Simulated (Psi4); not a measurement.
# CaI (SMILES [Ca][I]): UCAM-B3LYP/def2-QZVPPD (density fitting, core potential, sweep point 7)

What is the vertical electron affinity of CaI at UCAM-B3LYP/def2-QZVPPD (density fitting, core potential, sweep point 7)? The job is set up through a Python script.

Program for the calculation: Psi4 1.11.

## Step 1: Starting point

CaI: 2 atoms, total charge 0, spin state doublet. SMILES: `[Ca][I]`. The shape comes from GFN2-xTB, which is rough for such elements, and wasn't checked as a minimum.

Bond lengths: Ca1–I2 2.927 Å.

## Step 2: The energy at UCAM-B3LYP/def2-QZVPPD (density fitting, core potential, sweep point 7)

run.py

```python
import psi4

psi4.set_memory('1600 MB')
psi4.set_num_threads(1)
psi4.core.set_output_file('output.dat', False)

geom = psi4.geometry("""
0 2
Ca     0.00000000     0.00000000     0.00000000
I      0.00000000     0.00000000     5.53160631
units bohr
symmetry c1
""")

options = {'basis': 'def2-QZVPPD', 'reference': 'uks', 'puream': True, 'scf_type': 'df', 'dft_radial_points': 99, 'dft_spherical_points': 590, 'maxiter': 150}
psi4.set_options(options)

e_tot = psi4.energy('cam-b3lyp', molecule=geom)
print(f'total energy {e_tot:.8f} hartree = {e_tot * 27.211386:.5f} eV')
```

Started as:

```bash
python run.py
```

output.dat:

```text
[...]
    !!!  WARNING: ECP capability is in beta. Please check occupations closely.  !!!
[...]
  Running in c1 symmetry.
[...]
  Nuclear repulsion =   90.389657538733985
[...]
  Multiplicity = 2
[...]
  Nalpha       = 23
  Nbeta        = 22
[...]
    Number of basis functions: 161
[...]
   @DF-UKS iter   1:  -974.38572753561141   -1.78078e+00   8.06777e-03 DIIS/ADIIS
[...]
   @DF-UKS iter  14:  -975.40035241930184   -1.39720e-07   3.11793e-07 DIIS
[...]
   @S^2 Observed:                7.503986233E-01
[...]
    Orbital Energies [Eh]
    ---------------------
    Alpha Occupied:
       1A   -145.511232     2A    -15.545203     3A    -12.679406
       4A    -12.679405     5A    -12.677909     6A     -6.859190
       7A     -4.879035     8A     -4.877364     9A     -4.877364
      10A     -1.927420    11A     -1.926156    12A     -1.926155
      13A     -1.924909    14A     -1.924641    15A     -1.924639
      16A     -1.192036    17A     -1.192032    18A     -1.189155
      19A     -0.715155    20A     -0.322513    21A     -0.293525
      22A     -0.293525    23A     -0.203776
    Alpha Virtual:
      24A     -0.025740    25A     -0.025732    26A     -0.016414
[...]
  @DF-UKS Final Energy:  -975.40035241930184
   => Energetics <=
    Nuclear Repulsion Energy =             90.3896575387339851
    One-Electron Energy =               -1626.6534808526896541
    Two-Electron Energy =                 604.9117368686343070
    DFT Exchange-Correlation Energy =     -44.0482659739803495
    Empirical Dispersion Energy =           0.0000000000000000
    VV10 Nonlocal Energy =                  0.0000000000000000
    Total Energy =                       -975.4003524193018393
[...]
 Multipole Moments:
 ------------------------------------------------------------------------------------
     Multipole            Electronic (a.u.)      Nuclear  (a.u.)        Total (a.u.)
 ------------------------------------------------------------------------------------
 L = 1.  Multiply by 2.5417464519 to convert [e a0] to [Debye]
 Dipole X            :          0.0002795            0.0000000            0.0002795
 Dipole Y            :          0.0001351            0.0000000            0.0001351
 Dipole Z            :         48.9843836          -51.0183281           -2.0339445
 Magnitude           :                                                    2.0339445
[...]
```

The script printed:

```text
total energy -975.40035242 hartree = -26541.99549 eV
```

Wall time 19 s (1 thread of Intel Xeon 6975P-C (Granite Rapids), shared host); peak memory 0.88 GiB.

## Step 3: The singlet anion, same level

calc.py

```python
import psi4

psi4.set_memory('1600 MB')
psi4.set_num_threads(1)
psi4.core.set_output_file('cai.out', False)

mol = psi4.geometry("""
-1 1
Ca     0.00000000     0.00000000     0.00000000
I      0.00000000     0.00000000     5.53160631
units au
symmetry c1
""")

psi4.set_options(dict(basis='def2-QZVPPD', reference='rks', puream=True, scf_type='df', dft_radial_points=99, dft_spherical_points=590))

E = psi4.energy("cam-b3lyp")
print(f'cam-b3lyp energy: {E:.10f} Eh')
```

Started as:

```bash
python calc.py
```

cai.out:

```text
[...]
    !!!  WARNING: ECP capability is in beta. Please check occupations closely.  !!!
[...]
  Running in c1 symmetry.
[...]
  Nuclear repulsion =   90.389657538733985
[...]
  Multiplicity = 1
[...]
  Nalpha       = 23
  Nbeta        = 23
[...]
    Number of basis functions: 161
[...]
   @DF-RKS iter   1:  -973.96325164678456   -1.35830e+00   8.97108e-03 ADIIS/DIIS
[...]
   @DF-RKS iter  13:  -975.44799708092216   -5.34445e-08   2.76138e-07 DIIS
[...]
    Orbital Energies [Eh]
    ---------------------
    Doubly Occupied:
       1A   -145.322498     2A    -15.357618     3A    -12.492000
       4A    -12.492000     5A    -12.489874     6A     -6.722779
       7A     -4.741878     8A     -4.741370     9A     -4.741370
      10A     -1.789998    11A     -1.789524    12A     -1.789523
      13A     -1.788952    14A     -1.788950    15A     -1.737853
      16A     -1.004734    17A     -1.004734    18A     -1.002478
      19A     -0.579925    20A     -0.183545    21A     -0.161089
      22A     -0.161089    23A     -0.027205
[...]
  @DF-RKS Final Energy:  -975.44799708092216
   => Energetics <=
    Nuclear Repulsion Energy =             90.3896575387339851
    One-Electron Energy =               -1633.7280889548660525
    Two-Electron Energy =                 612.0075349833324481
    DFT Exchange-Correlation Energy =     -44.1171006481224737
    Empirical Dispersion Energy =           0.0000000000000000
    VV10 Nonlocal Energy =                  0.0000000000000000
    Total Energy =                       -975.4479970809221641
[...]
 Multipole Moments:
 ------------------------------------------------------------------------------------
     Multipole            Electronic (a.u.)      Nuclear  (a.u.)        Total (a.u.)
 ------------------------------------------------------------------------------------
 L = 1.  Multiply by 2.5417464519 to convert [e a0] to [Debye]
 Dipole X            :         -0.0000196            0.0000000           -0.0000196
 Dipole Y            :         -0.0000090            0.0000000           -0.0000090
 Dipole Z            :         53.8150015          -51.0183281            2.7966734
 Magnitude           :                                                    2.7966734
[...]
```

Standard output:

```text
cam-b3lyp energy: -975.4479970809 Eh
```

It took 12 s on 1 thread of Intel Xeon 6975P-C (Granite Rapids), shared host; peak memory 0.88 GiB.

## Step 4: Results

Level: UCAM-B3LYP/def2-QZVPPD (density fitting, core potential, sweep point 7).

```
                                                            quantity          value
                                           doublet CaI: total energy  -975.40035 Eh
                                          doublet CaI: dipole moment         5.17 D
                     doublet CaI: HOMO energy (highest over α and β)       -5.55 eV
                      doublet CaI: LUMO energy (lowest over α and β)       -1.96 eV
                                                   doublet CaI: ⟨S²⟩          0.750
                                         singlet anion: total energy  -975.44800 Eh
                                          singlet anion: HOMO energy       -0.74 eV
                                          singlet anion: LUMO energy        2.83 eV
singlet anion: HOMO–LUMO gap (to an unbound level, set by the basis)        3.57 eV
                   vertical electron affinity (to the singlet anion)       1.296 eV
```

In words: At fixed nuclei the extra electron is bound by 1.30 eV (125 kJ/mol).
